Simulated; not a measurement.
# CH6SSi2: rigid scan of one bond length, by script

How does the energy of CH6SSi2 change as one bond is stretched? A script is to give a rigid scan of one bond length; the system is CH6SSi2. SMILES: [SiH3][SiH2]C=S.

All numbers are computed with the Python package of the program. Level of theory: B3LYP/6-31G*.

## 1. Starting point

Bond lengths: Si1–Si2 2.248 Å, Si2–C3 1.839 Å, C3–S4 1.721 Å, Si1–H5 1.492 Å, Si1–H6 1.541 Å, Si1–H7 1.501 Å, Si2–H8 1.466 Å, Si2–H9 1.533 Å, C3–H10 1.130 Å. Angles (14 of 15 angles, heavy atoms first): Si1–Si2–C3 106.9°, Si2–C3–S4 122.4°, Si1–Si2–H8 111.1°, Si1–Si2–H9 110.3°, C3–Si2–H8 112.0°, C3–Si2–H9 108.8°, Si2–Si1–H5 114.9°, Si2–Si1–H6 111.2°, Si2–Si1–H7 111.5°, Si2–C3–H10 117.4°, S4–C3–H10 120.1°, H8–Si2–H9 107.7°, H5–Si1–H6 107.1°, H5–Si1–H7 107.2°.

No structure file is read: the coordinates are typed or built in the script.

## 2. The script

Input file run_scan.py:

```python
# -*- coding: utf-8 -*-
import dft as az
import numpy as np

BASIS_SET = "6-31G*"
FUNCTIONAL = "B3LYP"

geometry_ang = [
    ("Si", (-1.2047, 0.5075, -0.8742)),
    ("Si", (-0.042, -0.5642, 0.7232)),
    ("C", (1.7232, -0.0942, 0.5072)),
    ("S", (2.8222, -1.0399, -0.4199)),
    ("H", (-0.861, 0.1156, -2.2727)),
    ("H", (-1.0184, 2.0333, -0.7715)),
    ("H", (-2.683, 0.3053, -0.7069)),
    ("H", (-0.239, -2.0142, 0.6352)),
    ("H", (-0.5066, -0.1143, 2.1133)),
    ("H", (2.0924, 0.8139, 1.0694)),
]
geometry = az.Crystal.molecule()
for symbol, xyz in geometry_ang:
    geometry = geometry.atom(symbol, xyz)

symbols = [site.symbol for site in geometry.cartesian_sites]
start = np.array([site.position_ang for site in geometry.cartesian_sites])
axis = (start[9] - start[2]) / np.linalg.norm(start[9] - start[2])
moving = [9]
lengths, energies = [0.994, 1.04, 1.085, 1.13, 1.175, 1.22, 1.266, 1.333], []
for length in lengths:
    xyz = start.copy()
    xyz[moving] += (length - np.linalg.norm(start[9] - start[2])) * axis
    point = az.Crystal.molecule()
    for symbol, place in zip(symbols, xyz):
        point = point.atom(symbol, place.tolist())
    calc = (
        point.calculation()
        .basis(gaussian=BASIS_SET)
        .functional(FUNCTIONAL)
    )
    rep = calc.run(threads=1, backend="cpu").report
    energies.append(rep["free_energy_ev"])
    print(f"r = {length:6.3f} A  E = {energies[-1]:.5f} eV  <S^2> = {abs(rep['mean_field']['state']['spin_squared']):.3f}")

fit = np.polynomial.Polynomial.fit(lengths, np.array(energies) - min(energies), 4).convert()
roots = [r.real for r in fit.deriv().roots() if abs(r.imag) < 1e-9 and fit.deriv(2)(r.real) > 0]
r_e = min(roots, key=lambda r: abs(r - lengths[int(np.argmin(energies))]))
print(f"minimum of the fit at {r_e:.4f} A, force constant {fit.deriv(2)(r_e):.2f} eV/A^2")
```

## 3. The input behind the calls

The package turns the script's settings into the engine's input (first run):

```yaml
crystal:
  periodic: [false, false, false]
  atoms:
    - { symbol: Si, position_ang: [-1.2047, 0.5075, -0.8742] }
    - { symbol: Si, position_ang: [-0.042, -0.5642, 0.7232] }
    - { symbol: C, position_ang: [1.7232, -0.0942, 0.5072] }
    - { symbol: S, position_ang: [2.8222, -1.0399, -0.4199] }
    - { symbol: H, position_ang: [-0.861, 0.1156, -2.2727] }
    - { symbol: H, position_ang: [-1.0184, 2.0333, -0.7715] }
    - { symbol: H, position_ang: [-2.683, 0.3053, -0.7069] }
    - { symbol: H, position_ang: [-0.239, -2.0142, 0.6352] }
    - { symbol: H, position_ang: [-0.5066, -0.1143, 2.1133] }
    - { symbol: H, position_ang: [2.047949657580052, 0.7045680499687036, 1.0017131568025603] }
basis:
  gaussian:
    orbitals: "6-31G*"
hamiltonian:
  xc: b3lyp
```

## 4. Running it

Command:

```console
python run_scan.py
```

Output:

```text
r =  0.994 A  E = -27723.99373 eV  <S^2> = 0.000
r =  1.040 A  E = -27724.14501 eV  <S^2> = 0.000
r =  1.085 A  E = -27724.19889 eV  <S^2> = 0.000
r =  1.130 A  E = -27724.18145 eV  <S^2> = 0.000
r =  1.175 A  E = -27724.10978 eV  <S^2> = 0.000
r =  1.220 A  E = -27723.99743 eV  <S^2> = 0.000
r =  1.266 A  E = -27723.85169 eV  <S^2> = 0.000
r =  1.333 A  E = -27723.60164 eV  <S^2> = 0.000
minimum of the fit at 1.0949 A, force constant 33.31 eV/A^2
```

Run time: 30 s. Hardware: 1 thread of Arm Neoverse V1, shared host; peak memory 0.21 GiB.

## 5. Inputs of later runs

The engine's inputs for some of the other runs:

Run 3, against run 1:

```diff
@@ -13 +13 @@
-    - { symbol: H, position_ang: [2.047949657580052, 0.7045680499687036, 1.0017131568025603] }
+    - { symbol: H, position_ang: [2.077680260034564, 0.7776947024306272, 1.046985488059133] }
```

Run 4, against run 1:

```diff
@@ -13 +13 @@
-    - { symbol: H, position_ang: [2.047949657580052, 0.7045680499687036, 1.0017131568025603] }
+    - { symbol: H, position_ang: [2.0923822063032786, 0.8138562338678421, 1.0693729046145808] }
```

Run 7, against run 1:

```diff
@@ -13 +13 @@
-    - { symbol: H, position_ang: [2.047949657580052, 0.7045680499687036, 1.0017131568025603] }
+    - { symbol: H, position_ang: [2.136814755026505, 0.9231444177669806, 1.1370326524266012] }
```

## 6. What each run gave

The 8 runs, in the order started:

```csv
run,distance (Å),energy from run 3 (eV),SCF cycles,CPU time (s)
1,0.99,0.2052,17,3.6
2,1.04,0.0539,17,4.1
3,1.08,0.0000,17,3.8
4,1.13,0.0174,17,3.8
5,1.18,0.0891,17,3.6
6,1.22,0.2015,17,3.6
7,1.27,0.3472,17,3.7
8,1.33,0.5972,17,3.6
```

## 7. Outcome

| quantity | value |
| --- | --- |
| bond length at the fit's minimum | 1.0949 Å |
| runs compared | 8 |
| range of energy | 0.597 eV |
| lowest point, distance (Å) | 1.08 |

**Reading.** The lowest point, at 1.08, lies inside the range. The ends stand 0.205 and 0.597 eV above it. Notes:
- The rest of the molecule is held rigid at a force-field or estimated start geometry, and the basis set is modest; single-reference methods fail as a bond breaks.
- b3lyp holds the VWN-RPA fit, as in Gaussian; the form of ORCA and Turbomole is b3lyp5.
- The orbitals are restricted, so S² is zero by construction.
